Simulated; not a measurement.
# Hf3SnTe8: a closer look at a trial structure, part 2 of 2

Aim: for this structure of Hf3SnTe8, compute bands, density of states and charges and see how the gap depends on the level of theory.

DFT PBE, scalar-relativistic, plane waves, PAW. The steps go on from the part before.

**3. Level of theory: r2SCAN**

The input, input.yaml:

```yaml
crystal:
  lattice:
    - [7.0266514, -4.0557191, 0.0]
    - [7.0266514, 4.0557191, 0.0]
    - [-7.0051922, 0.0, 7.3637938]
  atoms:
    - { symbol: Hf, position: [0.5, 0.0, 0.0] }
    - { symbol: Hf, position: [0.0, 0.0, 0.0] }
    - { symbol: Hf, position: [0.0, 0.5, 0.0] }
    - { symbol: Sn, position: [0.5, 0.5, 0.0] }
    - { symbol: Te, position: [0.553658, 0.035224, 0.76098] }
    - { symbol: Te, position: [0.048079, 0.048079, 0.76198] }
    - { symbol: Te, position: [0.035224, 0.553658, 0.76098] }
    - { symbol: Te, position: [0.553594, 0.553594, 0.760636] }
    - { symbol: Te, position: [0.951921, 0.951921, 0.23802] }
    - { symbol: Te, position: [0.446342, 0.964776, 0.23902] }
    - { symbol: Te, position: [0.446406, 0.446406, 0.239364] }
    - { symbol: Te, position: [0.964776, 0.446342, 0.23902] }
basis:
  ecutwfc: 500
kpoints:
  mp_grid: { grid: [6, 6, 6] }
  band_path:
    path:
      - [[0.0, 0.0, 0.0], [-0.40866033, 0.40866033, 0.0]]
      - [[-0.59133967, -0.40866033, 0.0], [-0.5, -0.5, 0.0], [0.0, 0.0, 0.0], [-0.5, -0.5, 0.5], [-0.74254746, -0.25745254, 0.5]]
      - [[-0.25745254, 0.25745254, 0.5], [0.0, 0.0, 0.5], [0.0, 0.0, 0.0]]
      - [[-0.5, 0.0, 0.5], [0.0, 0.0, 0.0], [-0.5, 0.0, 0.0]]
    npoints: 10
hamiltonian:
  xc: r2scan
scf:
  occupations: { method: gaussian, width: 0.1 }
  n_extra_bands: 30
output:
  forces: true
  stress: true
  eigenvalues: true
  populations: true
  dos: { projected: true, de: 0.02, nscf_kmesh: { grid: [8, 8, 8] } }
  bader: false
  write_density: true
  write_potential: true
  elf: true
  volumetric_format: npy
```

The run is started by

```console
$ dft run input.yaml --threads 4 --pin off --max-ram 8192MiB --backend cpu --events-out ev --progress --plain --runs-dir out
```

Log:

```text
Warning: RAYON_NUM_THREADS=4 ignored (pool sized by the plan → 4); use --threads N
scf.n_extra_bands = 30 over 110 filled bands (N_el = 220.0): the run solves 140 bands
Engine: dft, aarch64-unknown-linux-gnu
Pseudopotentials: kind: paw
Pseudopotential: Hf, paw, valence charge 26, recommended cutoff 500 eV (meta_gga), Hf.paw
Pseudopotential: Sn, paw, valence charge 14, recommended cutoff 500 eV (meta_gga), Sn.paw
Pseudopotential: Te, paw, valence charge 16, recommended cutoff 500 eV (meta_gga), Te.paw
Functional definition: r2SCAN
  parameter k0 = 0.174
  parameter k1 = 0.065
  parameter a1 = 4.9479
  exchange = r2scan_x(k0 = k0, k1 = k1, a1 = a1)
  correlation = r2scan_c
Crystal: 12 atoms, lattice volume = 419.709 Å³
Basis set: ecut = 500 eV, 10681 PW (Γ), exchange–correlation on 240×240×300 points (64 copies of the dense FFT grid, shifted against one another)
Bands: 140, of which v1, the nominal top of the filled ones, is band 110 counted from 1 (109 counted from 0)
Symmetry: 4 space group operations
Space group: C2/m (ITA 12), of the structure as read, at distance tolerance 7.5e-5 Å
k-points: 68 of 216
Non-local potential: Hf, projectors of the file, l = 0: 3, l = 1: 2, l = 2: 2, l = 3: 3
Non-local potential: Sn, projectors of the file, l = 0: 2, l = 1: 2, l = 2: 2, l = 3: 2
Non-local potential: Te, projectors of the file, l = 0: 2, l = 1: 2, l = 2: 2, l = 3: 2
PAW form: soft (Blöchl's): semilocal exchange-correlation on the pseudo side does not see the compensation charge
PAW frozen core: Hf, regenerated for the run's functional (the file was generated under x = pbe(κ = 0.804, μ = 0.2195149727645171), c = pbe(β = 0.06672455060314922))
PAW frozen core: Sn, regenerated for the run's functional (the file was generated under x = pbe(κ = 0.804, μ = 0.2195149727645171), c = pbe(β = 0.06672455060314922))
PAW frozen core: Te, regenerated for the run's functional (the file was generated under x = pbe(κ = 0.804, μ = 0.2195149727645171), c = pbe(β = 0.06672455060314922))
PAW one-centre angular grid: Hf, 974 points (default); XC on 160 Gauss nodes
PAW one-centre angular grid: Sn, 590 points (default); XC on 249 of its mesh's 2787 points in the sphere
PAW one-centre angular grid: Te, 590 points (default); XC on 160 Gauss nodes
Initial density: superposition of atomic densities (neutral atoms: chi_scale 0, normalization atom), corrected by the library's trained network
Initial wavefunctions: pseudopotential atomic-orbital guess
Functional: x = r2scan, c = r2scan; τ floored in thin density (d = 2e-4 eV/Å³)
SCF iter   1: F=—  HF=-109205.396994 eV  |F-HF|=—  |Δ(HF+E_count)|=         —  Δρ=5.37e-3  dr2=2.48e-1  dr2_τ=1.26e-1  ethr=1.77e-3  ⟨swp⟩=5.8  Hψ=34678  notcnv=0  defer=437
preconditioner: auto → LDOS  [metal: Δε(μ)=0.092 eV  Ē_g=12.406 eV  σ=0.100 eV  W_gap=0.44  n_scr=102 (ndim 8)  ℏωp=18.7 eV  f_vac=0.149  D(μ)=2.12/eV (n_scr^D=4)  β→1.0]
SCF iter   2: F=—  HF=-109205.622091 eV  |F-HF|=—  |Δ(HF+E_count)|=   2.25e-1  Δρ=5.60e-3  dr2=6.53e-1  dr2_τ=9.21e-3  ethr=1.13e-4  ⟨swp⟩=2.2  Hψ=19094  notcnv=0  defer=1431
SCF iter   3: F=—  HF=-109205.435264 eV  |F-HF|=—  |Δ(HF+E_count)|=   1.87e-1  Δρ=1.65e-3  dr2=5.34e-2  dr2_τ=7.29e-4  ethr=1.13e-4  ⟨swp⟩=2.2  Hψ=16195  notcnv=0  defer=1431
SCF iter   4: F=—  HF=-109205.427444 eV  |F-HF|=—  |Δ(HF+E_count)|=   7.82e-3  Δρ=7.32e-4  dr2=4.85e-3  dr2_τ=5.72e-4  ethr=2.43e-5  ⟨swp⟩=3.0  Hψ=16595  notcnv=0  defer=1431
SCF iter   5: F=—  HF=-109205.425259 eV  |F-HF|=—  |Δ(HF+E_count)|=   2.18e-3  Δρ=1.62e-4  dr2=9.19e-5  dr2_τ=1.59e-5  ethr=2.20e-6  ⟨swp⟩=2.0  Hψ=15570  notcnv=0  defer=1431
SCF iter   6: F=—  HF=-109205.425439 eV  |F-HF|=—  |Δ(HF+E_count)|=   1.80e-4  Δρ=3.92e-5  dr2=1.10e-5  dr2_τ=9.10e-7  ethr=4.18e-8  ⟨swp⟩=2.0  Hψ=16804  notcnv=0  defer=1431
SCF iter   7: F=—  HF=-109205.425439 eV  |F-HF|=—  |Δ(HF+E_count)|=   5.44e-7  Δρ=1.45e-5  dr2=2.25e-6  dr2_τ=1.01e-7  ethr=4.98e-9  ⟨swp⟩=2.0  Hψ=15391  notcnv=0  defer=1431
SCF iter   8: F=—  HF=-109205.425439 eV  |F-HF|=—  |Δ(HF+E_count)|=   1.57e-7  Δρ=5.27e-6  dr2=2.17e-7  dr2_τ=2.03e-8  ethr=1.02e-9  ⟨swp⟩=2.0  Hψ=11469  notcnv=0  defer=1431
SCF iter   9: F=-109205.425439 eV  HF=-109205.425439 eV  |F-HF|=1.20e-8  |Δ(HF+E_count)|=   3.12e-8  Δρ=2.06e-6  dr2=3.12e-8  dr2_τ=2.37e-9  ethr=4.55e-11  ⟨swp⟩=16.6  Hψ=74992  notcnv=0
SCF 1 converged in 9 iterations: F = -109205.425439 eV  dr2 = 3.12e-8
NSCF: frozen V_eff on 94 k-points
NSCF: frozen V_eff on 150 k-points
SCF converged after 9 iterations
Free energy (F): -109205.425439 eV
Harris-Foulkes:  -109205.425439 eV  (|F-HF|=1.20e-8)
Internal energy: -109205.415513 eV  (E = F + TS)
E sigma→0 (E₀):  -109205.420476 eV
Entropy (-TS):   -0.009926 eV (-0.827 meV/atom)
Fermi energy:    8.306813 eV
--- Per-component energies (eV) ---
  E_band       = -3170.270071
  E_kinetic    = 2884.574212
  E_local      = -38822.420069  (includes V_loc(G=0)·N_el)
  E_nonlocal   = -6260.763616
  E_hartree    = 20009.507590
  E_xc         = -2140.517068
  E_vxc        = -1868.268857  (∫ρ·V_xc dr)
  E_paw        = -62505.672548  (= ΣΔE_a)
  E_vpaw       = 773.965869  (= ΣTr[D̂ρ^β])
  E_aug_tail   = -0.000302  (compensation charges beyond the density's cutoff)
  E_vtau       = 103.627591  (kinetic-family band-sum trace: ∫τ·v_τ [+ j·A + Jᵃ·Aᵃ] dr)
  E_ewald      = -22374.102441
  E_core_change = 3.978729  (= ΣΔE_core)
  E_smearing   = -0.009926  (= −TS)
  E_closure    = -0.000000  (closes the sum)
  Σ components = -109205.425439   (vs F -109205.425439, Δ=0.00e0)
--- Forces (eV/Å), atoms counted from 1 ---
  atom   1  Hf     0.00000000     0.00000000     0.00000000
  atom   2  Hf     0.00000000     0.00000000    -0.00000000
  atom   3  Hf     0.00000000     0.00000000     0.00000000
  atom   4  Sn    -0.00000000     0.00000000     0.00000000
  atom   5  Te     0.04031039     0.07395812     0.14880718
  atom   6  Te    -0.00062844    -0.00000000     0.15205078
  atom   7  Te     0.04031039    -0.07395812     0.14880718
  atom   8  Te    -0.08463378    -0.00000000     0.15744212
  atom   9  Te     0.00062844     0.00000000    -0.15205078
  atom  10  Te    -0.04031039    -0.07395812    -0.14880718
  atom  11  Te     0.08463378     0.00000000    -0.15744212
  atom  12  Te    -0.04031039     0.07395812    -0.14880718
  max |Σ_I F_I| component: 1.67e-16 eV/Å
--- Stress (GPa, compression-positive) ---
       -0.420996       0.000000      -0.000865
        0.000000      -0.416526       0.000000
       -0.000866       0.000000      -1.154485
  P = ⅓ Tr σ = -0.6640 GPa (-6.640 kbar)
--- Band table (eV; the first three rows and the last of 68) ---
  k-point 0: bands = ["-56.3382", "-56.3375", "-56.3370", "-28.7023", "-28.7008", "-28.6986", "-28.6977", "-28.6972", "-28.6960", "-28.6767", "-28.6765", "-28.6734", "-28.6733", "-28.6704", "-28.6700", "-28.6588", "-28.6583", "-28.6541", "-28.6539", "-28.6530", "-28.6523", "-28.6202", "-28.6166", "-28.6165", "-28.6146", "-28.6145", "-28.6140", "-28.6133", "-28.6132", "-28.6092", "-28.6084", "-28.5958", "-28.5957", "-28.5904", "-28.5902", "-28.5901", "-28.5898", "-28.5884", "-28.5883", "-28.5866", "-28.5863", "-28.5689", "-28.5686", "-24.3234", "-24.3137", "-24.3131", "-24.2863", "-24.2712", "-24.2709", "-24.2595", "-24.2441", "-24.2432", "-14.0155", "-14.0150", "-13.9803", "-13.9798", "-13.9571", "-4.7951", "-4.7879", "-4.7875", "-4.7838", "-4.7833", "-4.7782", "-4.7721", "-4.7713", "-4.7709", "-4.7698", "-4.7641", "-4.7637", "-4.7624", "-4.7597", "-4.7594", "-4.7588", "-4.7560", "-4.7556", "-4.7545", "-4.7543", "-4.7539", "-3.9552", "-2.6607", "-2.5634", "-2.4002", "-2.3758", "-2.3623", "-2.3211", "-2.2656", "1.0318", "3.6463", "3.6808", "3.8378", "4.2392", "4.4105", "4.6398", "5.9139", "5.9468", "6.0241", "6.1037", "6.1671", "6.2694", "6.2950", "6.4488", "6.6259", "7.0455", "7.1106", "7.2132", "7.3377", "7.4332", "7.4817", "7.9566", "8.5887", "8.5893", "9.0542", "9.0823", "9.3101", "10.4032", "10.4679", "10.6553", "11.0303", "11.0741", "11.0815", "11.4310", "12.0498", "12.3607", "12.4206", "12.5948", "12.6374", "12.6924", "12.9276", "12.9780", "13.3565", "13.5025", "13.5553", "13.7407", "13.9813", "14.0798", "14.2202", "14.4022", "15.3284", "15.9107", "16.1789"]
  k-point 1: bands = ["-56.3382", "-56.3375", "-56.3370", "-28.7023", "-28.7008", "-28.6987", "-28.6977", "-28.6971", "-28.6960", "-28.6767", "-28.6765", "-28.6734", "-28.6733", "-28.6704", "-28.6700", "-28.6587", "-28.6583", "-28.6541", "-28.6539", "-28.6530", "-28.6523", "-28.6202", "-28.6166", "-28.6165", "-28.6146", "-28.6145", "-28.6140", "-28.6133", "-28.6132", "-28.6092", "-28.6084", "-28.5958", "-28.5957", "-28.5904", "-28.5902", "-28.5901", "-28.5898", "-28.5885", "-28.5884", "-28.5866", "-28.5863", "-28.5689", "-28.5686", "-24.3234", "-24.3137", "-24.3131", "-24.2863", "-24.2712", "-24.2709", "-24.2595", "-24.2441", "-24.2432", "-14.0155", "-14.0150", "-13.9803", "-13.9798", "-13.9571", "-4.7952", "-4.7879", "-4.7875", "-4.7838", "-4.7833", "-4.7782", "-4.7721", "-4.7713", "-4.7709", "-4.7699", "-4.7641", "-4.7637", "-4.7624", "-4.7597", "-4.7594", "-4.7588", "-4.7560", "-4.7556", "-4.7545", "-4.7543", "-4.7539", "-3.9325", "-2.7046", "-2.5587", "-2.3959", "-2.3859", "-2.3502", "-2.3272", "-2.2735", "1.0517", "3.6560", "3.6760", "3.9617", "4.2774", "4.4776", "4.5780", "5.9009", "5.9075", "6.0321", "6.1113", "6.2381", "6.2698", "6.3266", "6.4297", "6.5270", "6.9760", "7.0478", "7.2434", "7.3125", "7.4384", "7.4855", "7.6235", "8.5699", "8.5704", "9.0856", "9.1006", "9.3540", "10.4296", "10.4627", "10.7217", "11.0306", "11.0744", "11.0756", "11.4591", "11.9721", "12.3272", "12.4444", "12.6511", "12.6797", "12.8871", "12.9729", "13.2586", "13.4001", "13.4748", "13.4970", "13.8070", "14.0563", "14.0718", "14.2320", "14.7399", "15.2987", "15.6939", "16.0457"]
  k-point 2: bands = ["-56.3382", "-56.3375", "-56.3370", "-28.7023", "-28.7007", "-28.6987", "-28.6977", "-28.6971", "-28.6960", "-28.6766", "-28.6765", "-28.6734", "-28.6733", "-28.6704", "-28.6700", "-28.6587", "-28.6584", "-28.6541", "-28.6539", "-28.6530", "-28.6523", "-28.6201", "-28.6167", "-28.6165", "-28.6146", "-28.6146", "-28.6141", "-28.6133", "-28.6132", "-28.6091", "-28.6083", "-28.5958", "-28.5957", "-28.5904", "-28.5902", "-28.5900", "-28.5898", "-28.5885", "-28.5884", "-28.5865", "-28.5864", "-28.5689", "-28.5685", "-24.3234", "-24.3137", "-24.3131", "-24.2863", "-24.2712", "-24.2709", "-24.2595", "-24.2441", "-24.2432", "-14.0155", "-14.0150", "-13.9803", "-13.9798", "-13.9571", "-4.7953", "-4.7879", "-4.7875", "-4.7838", "-4.7833", "-4.7782", "-4.7722", "-4.7713", "-4.7709", "-4.7700", "-4.7640", "-4.7637", "-4.7624", "-4.7598", "-4.7594", "-4.7588", "-4.7560", "-4.7556", "-4.7545", "-4.7543", "-4.7539", "-3.8827", "-2.7956", "-2.5491", "-2.3899", "-2.3839", "-2.3465", "-2.3430", "-2.2849", "1.0895", "3.6663", "3.6806", "4.2576", "4.3199", "4.5341", "4.6170", "5.8714", "5.9194", "6.0104", "6.1212", "6.1962", "6.2749", "6.3101", "6.3273", "6.4635", "6.8602", "6.9734", "6.9788", "7.2881", "7.3588", "7.4631", "7.4929", "8.5360", "8.5366", "9.0899", "9.1295", "9.4209", "10.4417", "10.4528", "10.8597", "11.0313", "11.0729", "11.0763", "11.4692", "12.0802", "12.1883", "12.5358", "12.7022", "12.7686", "12.7700", "13.0422", "13.4466", "13.5141", "13.7172", "13.7360", "14.0549", "14.1388", "14.2254", "14.3097", "15.1787", "15.2888", "15.5591", "15.9135"]
  k-point 67: bands = ["-56.3381", "-56.3375", "-56.3371", "-28.7023", "-28.7003", "-28.6983", "-28.6979", "-28.6969", "-28.6968", "-28.6763", "-28.6760", "-28.6733", "-28.6733", "-28.6706", "-28.6706", "-28.6584", "-28.6582", "-28.6545", "-28.6540", "-28.6528", "-28.6524", "-28.6202", "-28.6163", "-28.6154", "-28.6146", "-28.6144", "-28.6132", "-28.6120", "-28.6117", "-28.6112", "-28.6112", "-28.5957", "-28.5957", "-28.5906", "-28.5906", "-28.5901", "-28.5897", "-28.5878", "-28.5875", "-28.5874", "-28.5867", "-28.5688", "-28.5688", "-24.3160", "-24.3007", "-24.3007", "-24.2966", "-24.2907", "-24.2728", "-24.2545", "-24.2490", "-24.2446", "-14.0155", "-14.0148", "-13.9803", "-13.9798", "-13.9570", "-4.7924", "-4.7892", "-4.7878", "-4.7839", "-4.7813", "-4.7801", "-4.7719", "-4.7683", "-4.7651", "-4.7647", "-4.7647", "-4.7644", "-4.7634", "-4.7623", "-4.7611", "-4.7607", "-4.7588", "-4.7583", "-4.7570", "-4.7561", "-4.7544", "-3.4136", "-3.3118", "-2.5133", "-2.5060", "-2.4437", "-2.4002", "-2.3940", "-2.2256", "1.5185", "4.0772", "4.1663", "4.4502", "4.5456", "4.9659", "4.9847", "5.0857", "5.5050", "5.5845", "5.6285", "5.8195", "6.1005", "6.1071", "6.1250", "6.2795", "6.4269", "6.5860", "6.6952", "7.2827", "7.4752", "7.5174", "7.7684", "8.1606", "8.9337", "9.2388", "10.0629", "10.2815", "10.4323", "10.4769", "10.6524", "10.7081", "10.7186", "11.0438", "11.3531", "11.9583", "12.2484", "12.5428", "12.7143", "12.7908", "12.8811", "13.0316", "13.3914", "13.8885", "14.0668", "14.2959", "14.4104", "14.4246", "14.7853", "14.9488", "15.2701", "15.8863", "15.9652", "16.0050"]
--- Löwdin populations: 12 sites ---
  site symbol       q [e]
     0     Hf     25.4056
     1     Hf     25.4051
     2     Hf     25.4056
     3     Sn     13.6791
     4     Te     16.1755
     5     Te     16.1975
     6     Te     16.1755
     7     Te     16.1806
     8     Te     16.1975
     9     Te     16.1755
    10     Te     16.1806
    11     Te     16.1755
  spilling = 0.002938 (of n_electrons = 220.000000)
```

Wall time 8.1 min (4 threads of Arm Neoverse V2, shared host); peak memory 7 GiB.

Per atom:

```tsv
atom	Löwdin electrons
Hf1	25.41
Hf2	25.41
Hf3	25.41
Sn4	13.68
Te5	16.18
Te6	16.20
Te7	16.18
Te8	16.18
Te9	16.20
Te10	16.18
Te11	16.18
Te12	16.18
```

The Löwdin counts miss 0.65 of the 220 electrons, which the atomic orbitals do not span, so they are no charges.

bands.tsv at the labelled points (eV, zero at the Fermi level; the bands nearest the Fermi level):

```tsv
point	band 107	band 108	band 109	band 110	band 111	band 112	band 113	band 114
Γ	-0.87	-0.82	-0.35	0.28	0.28	0.75	0.78	1.00
C	-1.14	-1.07	-0.87	-0.64	0.42	1.33	1.78	2.05
C2	-1.14	-1.07	-0.87	-0.64	0.42	1.33	1.78	2.05
Y2	-1.17	-1.03	-0.66	-0.30	0.38	0.95	1.74	2.22
Γ	-0.87	-0.82	-0.35	0.28	0.28	0.75	0.78	1.00
M2	-0.83	-0.79	-0.54	-0.15	0.63	0.93	1.76	1.98
D	-0.97	-0.91	-0.83	-0.63	0.51	1.54	1.55	1.95
D2	-0.97	-0.91	-0.83	-0.63	0.51	1.54	1.55	1.95
A	-1.00	-0.87	-0.78	0.21	0.21	0.76	0.84	1.15
Γ	-0.87	-0.82	-0.35	0.28	0.28	0.75	0.78	1.00
L2	-1.07	-0.94	-0.70	-0.24	0.55	1.00	1.73	2.12
Γ	-0.87	-0.82	-0.35	0.28	0.28	0.75	0.78	1.00
V2	-0.89	-0.74	-0.65	-0.21	0.46	0.88	1.73	2.12
```

Counts of states by energy window (eV from the Fermi level), total and by projection:

```csv
from,to,total,Hf 5d,Sn 5p,Te 5p
-7,-6,1.60,0.06,0.00,0.42
-6,-5,0.00,0.00,0.00,0.00
-5,-4,3.61,0.43,0.12,2.32
-4,-3,9.42,1.06,0.91,6.43
-3,-2,13.75,3.31,0.34,9.54
-2,-1,12.39,1.68,0.20,9.88
-1,0,6.75,0.67,0.08,5.71
0,1,2.62,0.98,0.04,1.16
1,2,5.01,3.70,0.05,0.98
2,3,12.45,9.28,0.18,2.09
3,4,6.76,2.16,1.42,2.01
4,5,10.59,3.23,1.52,3.50
5,6,6.52,0.97,0.19,1.30
```

A further 172 or so states lie below the table's range.

The maps below are laid out on this run's own conventional cell (a, b, c = 14.053, 8.111, 10.164 Å).

Density in a lattice plane of the grid's cell (edges 14.05 and 10.16 Å, at 0.000 of the third edge), which holds Hf and Sn and Te.

Ten even steps from '0' (0.01 e/Å³) to '9' (35.47 e/Å³):
```
100000000001000000000002
000000000000000000000000
032000000000023000000000
120000000000120000000000
000000000000000000000000
000000000000000000000000
000000000000000000000000
000000000000000000000000
000000000000000000000000
100000000002100000000002
000000000032000000000023
000000000000000000000000
120000000000010000000000
920000000001410000000002
```
Columns run along the first of these edges and rows up along the second, over one cell in 24 and 14 even steps from the bottom left corner. Atoms in the plane (fractional): Hf at (0.00, 0.00), Sn at (0.50, 0.00), Te at (0.05, 0.76), Te at (0.55, 0.76), Te at (0.95, 0.24), Te at (0.45, 0.24).

ELF in the same plane.

Ten even steps from ' ' (0.00) to '@' (0.82):
```
%%--######**::    ::--..::==****%%##::      ++@@
**##--==##++    ..------****====##++    ........
++    ++**      ..::::****    ++**    ..::....%%
..  **##            ++##::  ++**..  ........##**
**%%##            --@@##**####            ==@@##
@@--              **@@@@%%--              **@@@@
  ..==::          ..--..  ..--..          ::==..
@@@@@@**              --%%@@@@**              --
**##@@==            ####**##@@--            ##%%
..**##........  ..**++  ::##++            ##**  
++%%....::..    **++    ****::::..      **++    
**........    ++##====****------..    ++##==--##
%%@@++      ::##%%****==::..--::    ::**######--
@@@@..--==----====::--..  ..--::====----==--..@@
```
Columns run along the first of these edges and rows up along the second, over one cell in 24 and 14 even steps from the bottom left corner. Atoms in the plane (fractional): Hf at (0.00, 0.00), Sn at (0.50, 0.00), Te at (0.05, 0.76), Te at (0.55, 0.76), Te at (0.95, 0.24), Te at (0.45, 0.24).

Both are smooth fields of the valence electrons: close to the nuclei they are not physical.

Maxima of ELF outside the ion cores: 0.82 beside Te, off the lines to its neighbours, 1.4 Å from Te; 0.75 on the Te–Hf line, 1.3 Å from Te; 0.67 on the Te–Sn line, 1.3 Å from Te.

**4. The levels side by side**

```tsv
level	gap (eV)	pressure (GPa)	CPU time	against the first
PBE	0.00	0.0	19 min	× 1
r2SCAN	0.00	-0.7	32 min	× 1.7
```

All at the geometry relaxed with the first.

**5. Results**

This closing draws on all 2 parts.

| quantity | value |
| --- | --- |
| gap | none (metal) |
| states at the Fermi level | 4.57 per eV per cell |
| gap (r2SCAN) | none (metal) |
| states at the Fermi level (r2SCAN) | 2.29 per eV per cell |

It comes out metallic. Of the projected weight within 0.25 eV of the Fermi level, the largest part is Te 5p (74 %). All levels find a metal. At this fixed cell r2SCAN gives -0.7 GPa, so it would relax to a smaller volume. These runs have no spin-orbit coupling; with Hf, Te it would split and shift bands.
